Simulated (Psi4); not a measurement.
# GeNH4Cl (SMILES [NH2][GeH2][Cl]): revPBE/cc-pVDZ

What is the energy change on altering one bond length of GeNH4Cl at revPBE/cc-pVDZ? 

The calculation is run with Psi4 1.11.

4 further runs of the same task are left out: 1 that didn't finish, 3 set aside as unsound or not needed.

## 1. Starting point

GeNH4Cl has 7 atoms, charge 0, and is taken as a singlet. SMILES: `[NH2][GeH2][Cl]`. Geometry: relaxed at PBE0-D4/def2-TZVP. This is one conformer, not always the lowest.

Bond lengths: N1–Ge2 1.818 Å, Ge2–Cl3 2.176 Å, N1–H4 1.010 Å, N1–H5 1.010 Å, Ge2–H6 1.530 Å, Ge2–H7 1.530 Å. Angles: N1–Ge2–Cl3 112.8°, N1–Ge2–H6 108.7°, N1–Ge2–H7 108.7°, Cl3–Ge2–H6 105.8°, Cl3–Ge2–H7 105.8°, Ge2–N1–H4 115.0°, Ge2–N1–H5 115.0°, H6–Ge2–H7 115.1°, H4–N1–H5 109.1°.

## 2. Energy and gradient at revPBE/cc-pVDZ

Contents of clgeh4n.py:

```python
import psi4

psi4.set_memory(1600000000)
psi4.set_num_threads(1)
psi4.set_output_file('clgeh4n.out', False)

geom = psi4.geometry("""
0 1
N     -0.792900     0.515500    -0.722700
Ge     0.579900     0.003300     0.353200
Cl     0.394500    -2.054600     1.034500
H     -1.700900     0.526800    -0.279600
H     -0.858900     0.014700    -1.597700
H      0.559300     0.864900     1.617200
H      1.880200     0.061300    -0.450600
symmetry c1
no_reorient
no_com
""")

options = {'basis': 'cc-pVDZ', 'reference': 'rks', 'puream': True, 'e_convergence': 1e-09, 'd_convergence': 1e-08, 'scf_type': 'pk', 'dft_radial_points': 99, 'dft_spherical_points': 590}
psi4.set_options(options)

E, wfn = psi4.gradient("REVPBE", return_wfn=True)
psi4.oeprop(wfn, "LOWDIN_CHARGES", "MULLIKEN_CHARGES", "DIPOLE")
print('gradient / Eh bohr^-1')
print(E.np.round(6))
print(f'energy = {wfn.energy():.10f} Eh')
```

Started as:

```
$ python clgeh4n.py
```

clgeh4n.out:

```text
[...]
  Running in c1 symmetry.
[...]
  Nuclear repulsion =  274.823479780225682
[...]
  Multiplicity = 1
[...]
  Nalpha       = 30
  Nbeta        = 30
[...]
    Number of basis functions: 79
[...]
   @RKS iter   1: -2593.26814097012812   -2.52715e+00   1.64707e-02 ADIIS/DIIS
[...]
   @RKS iter  12: -2594.11689364813492   -5.00222e-12   3.09082e-09 DIIS
[...]
    Orbital Energies [Eh]
    ---------------------
    Doubly Occupied:
       1A   -397.151208     2A   -100.662158     3A    -49.236371
       4A    -43.843190     5A    -43.842084     6A    -43.841983
       7A    -14.009426     8A     -9.151069     9A     -6.967435
      10A     -6.960105    11A     -6.959830    12A     -6.024065
      13A     -4.238876    14A     -4.235262    15A     -4.234201
      16A     -1.138753    17A     -1.137495    18A     -1.135094
      19A     -1.133212    20A     -1.132915    21A     -0.782052
      22A     -0.722053    23A     -0.504524    24A     -0.444999
      25A     -0.358883    26A     -0.328488    27A     -0.327545
      28A     -0.266614    29A     -0.256579    30A     -0.227856
[...]
  @RKS Final Energy: -2594.11689364813492
   => Energetics <=
    Nuclear Repulsion Energy =            274.8234797802256821
    One-Electron Energy =               -4153.9833281719684237
    Two-Electron Energy =                1400.4855432199522056
    DFT Exchange-Correlation Energy =    -115.4425884763447243
    Empirical Dispersion Energy =           0.0000000000000000
    VV10 Nonlocal Energy =                  0.0000000000000000
    Total Energy =                      -2594.1168936481349192
[...]
  -Total Gradient:
     Atom            X                  Y                   Z
    ------   -----------------  -----------------  -----------------
       1       -0.003892703268    -0.015158406934     0.003340317258
       2       -0.005820572838    -0.003736653476    -0.002298558607
       3        0.000641501771     0.015011511981    -0.005423344795
       4        0.012787033832     0.001045665515    -0.005976956902
       5        0.001534908998     0.007926433941     0.011706664351
       6        0.000064682057    -0.004169501612    -0.004863886232
       7       -0.005302846528    -0.000918354470     0.003523161793
[...]
 Multipole Moments:
 ------------------------------------------------------------------------------------
     Multipole            Electronic (a.u.)      Nuclear  (a.u.)        Total (a.u.)
 ------------------------------------------------------------------------------------
 L = 1.  Multiply by 2.5417464519 to convert [e a0] to [Debye]
 Dipole X            :        -37.3507702           37.0248371           -0.3259331
 Dipole Y            :         56.7687038          -56.2125492            0.5561546
 Dipole Z            :        -44.1135667           43.6891452           -0.4244215
 Magnitude           :                                                    0.7717992
[...]
  Mulliken Charges: (a.u.)
   Center  Symbol    Alpha    Beta     Spin     Total
       1     N     3.62834  3.62834  0.00000 -0.25667
       2    GE    15.79351 15.79351  0.00000  0.41299
       3    CL     8.64295  8.64295  0.00000 -0.28590
       4     H     0.45088  0.45088  0.00000  0.09823
       5     H     0.45090  0.45090  0.00000  0.09821
       6     H     0.51672  0.51672  0.00000 -0.03343
       7     H     0.51671  0.51671  0.00000 -0.03343
   Total alpha = 30.00000, Total beta = 30.00000, Total charge = -0.00000
  Lowdin Charges: (a.u.)
[...]
```

Standard output:

```text
gradient / Eh bohr^-1
[[-3.8930e-03 -1.5158e-02  3.3400e-03]
 [-5.8210e-03 -3.7370e-03 -2.2990e-03]
 [ 6.4200e-04  1.5012e-02 -5.4230e-03]
 [ 1.2787e-02  1.0460e-03 -5.9770e-03]
 [ 1.5350e-03  7.9260e-03  1.1707e-02]
 [ 6.5000e-05 -4.1700e-03 -4.8640e-03]
 [-5.3030e-03 -9.1800e-04  3.5230e-03]]
energy = -2594.1168936481 Eh
```

It took 2.1 min on 1 thread of AMD EPYC, shared host; peak memory 1.3 GiB.

## 3. The distorted shape: the energy at revPBE/cc-pVDZ

Contents of clgeh4n.inp:

```
memory 1600 mb

molecule mol {
  0 1
  N
  Ge 1 1.817825
  Cl 2 2.17566 1 112.79902
  H 1 1.01041 2 114.97642 3 63.95289
  H 1 1.010337 4 109.06445 2 130.83004
  H 2 1.529861 1 108.67206 5 179.00947
  H 2 2.2947 6 115.10104 1 122.11281
  symmetry c1
  no_reorient
  no_com
}

set puream true
set e_convergence 1e-09
set d_convergence 1e-08
set scf_type pk
set dft_radial_points 99
set dft_spherical_points 590

energy('revpbe/cc-pVDZ')
```

Started as:

```
$ psi4 -i clgeh4n.inp -o clgeh4n.out -n 1
```

clgeh4n.out:

```text
[...]
  Running in c1 symmetry.
[...]
  Nuclear repulsion =  270.292823758584746
[...]
  Multiplicity = 1
[...]
  Nalpha       = 30
  Nbeta        = 30
[...]
    Number of basis functions: 79
[...]
   @RKS iter   1: -2593.01951661510748   -2.47510e+00   1.68335e-02 ADIIS/DIIS
[...]
   @RKS iter  13: -2594.05244825631326    9.09495e-13   7.77296e-09 DIIS
[...]
    Orbital Energies [Eh]
    ---------------------
    Doubly Occupied:
       1A   -397.173966     2A   -100.675651     3A    -49.257209
       4A    -43.864366     5A    -43.863484     6A    -43.862682
       7A    -14.019884     8A     -9.164393     9A     -6.980921
      10A     -6.973415    11A     -6.973085    12A     -6.043204
      13A     -4.257432    14A     -4.255147    15A     -4.253006
      16A     -1.156617    17A     -1.155020    18A     -1.153321
      19A     -1.152058    20A     -1.151017    21A     -0.791751
      22A     -0.733478    23A     -0.500208    24A     -0.452606
      25A     -0.367804    26A     -0.339474    27A     -0.293889
      28A     -0.274853    29A     -0.244663    30A     -0.236785
[...]
  @RKS Final Energy: -2594.05244825631326
   => Energetics <=
    Nuclear Repulsion Energy =            270.2928237585847455
    One-Electron Energy =               -4144.1359054416798244
    Two-Electron Energy =                1395.1185930130689030
    DFT Exchange-Correlation Energy =    -115.3279595862868945
    Empirical Dispersion Energy =           0.0000000000000000
    VV10 Nonlocal Energy =                  0.0000000000000000
    Total Energy =                      -2594.0524482563132551
[...]
 Multipole Moments:
 ------------------------------------------------------------------------------------
     Multipole            Electronic (a.u.)      Nuclear  (a.u.)        Total (a.u.)
 ------------------------------------------------------------------------------------
 L = 1.  Multiply by 2.5417464519 to convert [e a0] to [Debye]
 Dipole X            :         -1.0362593            0.6384948           -0.3977645
 Dipole Y            :          1.0672689           -0.9457531            0.1215158
 Dipole Z            :          2.9914690           -3.7887014           -0.7972324
 Magnitude           :                                                    0.8992009
[...]
```

Run time: 55 s. Hardware: 1 thread of AMD EPYC, shared host; peak memory 1.3 GiB.

## 4. Results

Level: revPBE/cc-pVDZ.

| quantity | value |
| --- | --- |
| first shape: total energy | -2594.11689 Eh |
| first shape: dipole moment | 1.96 D |
| first shape: HOMO energy | -6.20 eV |
| first shape: LUMO energy | -0.32 eV |
| first shape: HOMO–LUMO gap | 5.88 eV |
| first shape: largest force on an atom | 0.823 eV/Å |
| distorted shape: total energy | -2594.05245 Eh |
| distorted shape: dipole moment | 2.29 D |
| distorted shape: HOMO energy | -6.44 eV |
| distorted shape: LUMO energy | -2.74 eV |
| distorted shape: HOMO–LUMO gap | 3.71 eV |
| energy change with the Ge2–H7 bond stretched from 1.530 to 2.295 Å | 1.754 eV |

**Reading.** One bond (distorted shape) is far stretched, which a spin-restricted single reference describes badly; a broken-symmetry solution may lie lower. With the Ge2–H7 bond stretched from 1.530 to 2.295 Å the energy rises by 1.75 eV (169 kJ/mol). The first shape isn't relaxed at this level, so the change isn't measured from a minimum. A restricted reference can't describe the breaking bond well at this length. The largest force (first shape) is 0.82 eV/Å: the shape isn't a stationary point for this species at this level.
